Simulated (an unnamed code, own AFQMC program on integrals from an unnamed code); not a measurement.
# The silicon atom (triplet): AFQMC on the coupled-cluster ladder, def2-TZVP, part 2 of 2

unnamed code, Gaussian basis, and an in-house AFQMC program on its integrals; all values are calculated; def2-TZVP, frozen cores.

### Step 13. Phaseless AFQMC, CISD trial on UHF

It reads the integrals that the CCSD(T) run on this determinant wrote.

The run is started by

```sh
$ afqmc ham --method phaseless --trial cisd --walkers 4000 --populations 20 --least-time 60 --time-step 0.005 --steps-per-block 50 --equilibration-blocks 28 --max-blocks 4000 --target-error 7e-05 --factor-cut 1e-05 --start spin_pure --seed 5799 --release-times 0.24,0.5,1,1.5 --release-step 0.02 --release-every 3 --taylor-order 6
```

The log of the run:

```text
orbitals 32  electrons 3 1  factors 208 of 214
reference energy -288.85079348 Eh
CCSD correlation -0.07353005 Eh in 9 cycles, weight of the determinant in the CISD state 0.9313
energy of the start -288.924249 Eh
 block  time / (1/Eh)  mean weight  energy / Eh
     1     0.250  0.9999  -288.924376
     2     0.500  1.0000  -288.924751
     3     0.750  0.9999  -288.925171
     4     1.000  1.0000  -288.925553
     5     1.250  0.9998  -288.925850
     6     1.500  1.0000  -288.926116
     7     1.750  1.0000  -288.926384
     8     2.000  1.0000  -288.926684
     9     2.250  0.9999  -288.926852
    10     2.500  1.0000  -288.926924
    11     2.750  0.9999  -288.926994
    13     3.250  0.9999  -288.927358
    15     3.750  1.0000  -288.927315
    17     4.250  1.0001  -288.927126
    19     4.750  1.0000  -288.927102
    21     5.250  0.9999  -288.927224
    23     5.750  1.0001  -288.927293
    25     6.250  1.0001  -288.927141
    27     6.750  0.9998  -288.927486
    29     7.250  1.0001  -288.927433
    31     7.750  1.0000  -288.927556
    33     8.250  1.0001  -288.927462
    35     8.750  0.9997  -288.927409
    37     9.250  1.0000  -288.927383
    39     9.750  1.0000  -288.927331
    41    10.250  1.0000  -288.927254
    43    10.750  1.0001  -288.927262
    45    11.250  0.9999  -288.927207
    47    11.750  0.9996  -288.927309
    49    12.250  1.0000  -288.927348
    51    12.750  1.0000  -288.927148
    53    13.250  1.0001  -288.927100
    55    13.750  1.0000  -288.927236
    57    14.250  1.0000  -288.927193
    59    14.750  0.9999  -288.927373
    61    15.250  1.0001  -288.927438
    63    15.750  0.9997  -288.927304
    65    16.250  1.0001  -288.927219
    67    16.750  0.9999  -288.927316
    69    17.250  0.9997  -288.927511
    71    17.750  1.0002  -288.927177
    73    18.250  1.0000  -288.927376
    75    18.750  0.9999  -288.926977
    77    19.250  0.9998  -288.927513
    79    19.750  1.0001  -288.927255
    81    20.250  1.0000  -288.927263
    83    20.750  1.0000  -288.927335
    85    21.250  1.0001  -288.927340
    87    21.750  1.0003  -288.927432
    89    22.250  1.0001  -288.927083
    91    22.750  1.0000  -288.927071
    93    23.250  1.0000  -288.927052
    95    23.750  0.9995  -288.927225
    97    24.250  1.0001  -288.927548
    99    24.750  1.0001  -288.927177
   101    25.250  1.0001  -288.927166
   103    25.750  1.0000  -288.927430
   105    26.250  1.0000  -288.927085
   107    26.750  1.0000  -288.927293
error from the spread of 20 populations
released: time / (1/Eh)  energy / Eh  error  mean overlap
  0.24  -288.927346  0.000027  1.0005
  0.50  -288.927391  0.000022  1.0004
  1.00  -288.927367  0.000094  1.0002
  1.50  -288.927513  0.000017  0.9999
energy -288.927341 +/- 0.000050 Eh
```

Energy -7862.1135 ± 0.0014 eV. Caveats: constraint bias not in the error.

### Step 14. Phaseless AFQMC, single-determinant trial on UHF

It reads the integrals that the CCSD(T) run on this determinant wrote.

The run is started by

```sh
$ afqmc ham --method phaseless --trial hf --walkers 4000 --populations 20 --least-time 40 --time-step 0.005 --steps-per-block 20 --equilibration-blocks 112 --max-blocks 4000 --target-error 0.00036 --factor-cut 1e-05 --start spin_pure --seed 7450 --taylor-order 6
```

The log of the run:

```text
orbitals 32  electrons 3 1  factors 208 of 214
reference energy -288.85079348 Eh
CCSD correlation -0.07353005 Eh in 9 cycles, weight of the determinant in the CISD state 0.9313
energy of the start -288.850928 Eh
 block  time / (1/Eh)  mean weight  energy / Eh
     1     0.100  1.0001  -288.860087
     2     0.200  1.0002  -288.867838
     3     0.300  1.0003  -288.874355
     4     0.400  1.0004  -288.880011
     5     0.500  1.0002  -288.884783
     6     0.600  1.0003  -288.889129
     7     0.700  1.0002  -288.892875
     8     0.800  1.0002  -288.896259
     9     0.900  1.0000  -288.898976
    10     1.000  1.0002  -288.901460
    11     1.100  1.0001  -288.903654
    16     1.600  1.0000  -288.912502
    21     2.100  1.0002  -288.918142
    26     2.600  0.9999  -288.921544
    31     3.100  0.9999  -288.923963
    36     3.600  1.0002  -288.925269
    41     4.100  1.0000  -288.925878
    46     4.600  1.0000  -288.927259
    51     5.100  1.0001  -288.928550
    56     5.600  1.0001  -288.926650
    61     6.100  1.0001  -288.926375
    66     6.600  0.9999  -288.925733
    71     7.100  0.9998  -288.925894
    76     7.600  1.0000  -288.925672
    81     8.100  1.0000  -288.925754
    86     8.600  1.0000  -288.927037
    91     9.100  0.9999  -288.927443
    96     9.600  1.0001  -288.926506
   101    10.100  0.9999  -288.927167
   106    10.600  0.9999  -288.925326
   111    11.100  1.0001  -288.925269
   116    11.600  0.9998  -288.926771
   121    12.100  1.0000  -288.926150
   126    12.600  0.9998  -288.926499
   131    13.100  0.9997  -288.924125
   136    13.600  1.0000  -288.925638
   141    14.100  0.9999  -288.924196
   146    14.600  0.9998  -288.924035
   151    15.100  1.0003  -288.921392
   156    15.600  1.0000  -288.924114
   161    16.100  1.0002  -288.922879
   166    16.600  1.0001  -288.923203
   171    17.100  1.0003  -288.924546
   176    17.600  1.0002  -288.924943
   181    18.100  1.0002  -288.925722
   186    18.600  1.0000  -288.922919
   191    19.100  0.9997  -288.923051
   196    19.600  1.0003  -288.923885
   201    20.100  0.9999  -288.923780
   206    20.600  1.0000  -288.924971
   211    21.100  0.9999  -288.922437
   216    21.600  1.0001  -288.922625
   221    22.100  1.0001  -288.922680
error from the spread of 20 populations
energy -288.924124 +/- 0.000348 Eh
```

Hardware: 1 × NVIDIA H100 80GB HBM3 with 2 threads of AMD EPYC 7R13 (Zen 3), shared host.

Energy -7862.0259 ± 0.0095 eV. Caveats: constraint bias not in the error.

### Step 15. All levels side by side

The full CI on restricted orbitals is not used as the yardstick for these unrestricted rows.

On the UHF determinant, counted from CCSDT(Q) (a yardstick, not exact):

```csv
level,energy (eV),from CCSDT(Q) (meV),statistical error (meV)
HF,-7860.0305,+2089.2,
MP2,-7861.5248,+594.9,
CCSD,-7862.0314,+88.3,
CCSD(T),-7862.0972,+22.4,
CCSDT(Q),-7862.1197,0.0,
"Phaseless AFQMC, CISD trial, step 0.005, 4000 walkers",-7862.1135,+6.2,1.4
"Phaseless AFQMC, single-determinant trial, step 0.005, 4000 walkers",-7862.0259,+93.7,9.5
```

The functionals' totals stand on their own zeros and serve differences with other points: PBE -7870.155 eV; r2SCAN -7873.375 eV; PBE0 -7870.878 eV; B3LYP -7874.759 eV; wB97M-V -7873.682 eV; B2PLYP -7870.974 eV.

### Step 16. Results

What follows sums up all 2 parts.

| quantity | value |
| --- | --- |
| CCSD(T) on UHF from CCSDT(Q) | +22.4 meV |
| Phaseless AFQMC, CISD trial on UHF from CCSDT(Q) | +6.2 ± 1.4 meV |
| Phaseless AFQMC, single-determinant trial on UHF from CCSDT(Q) | +93.7 ± 9.5 meV |

In words: On UHF the phaseless walk with the CISD trial lies +6.2 meV from CCSDT(Q), 5 times its error bar. A single-determinant trial moves the result by +87.6 meV. Error bars are statistical and leave out the constraint, the time step and what remains of the start.
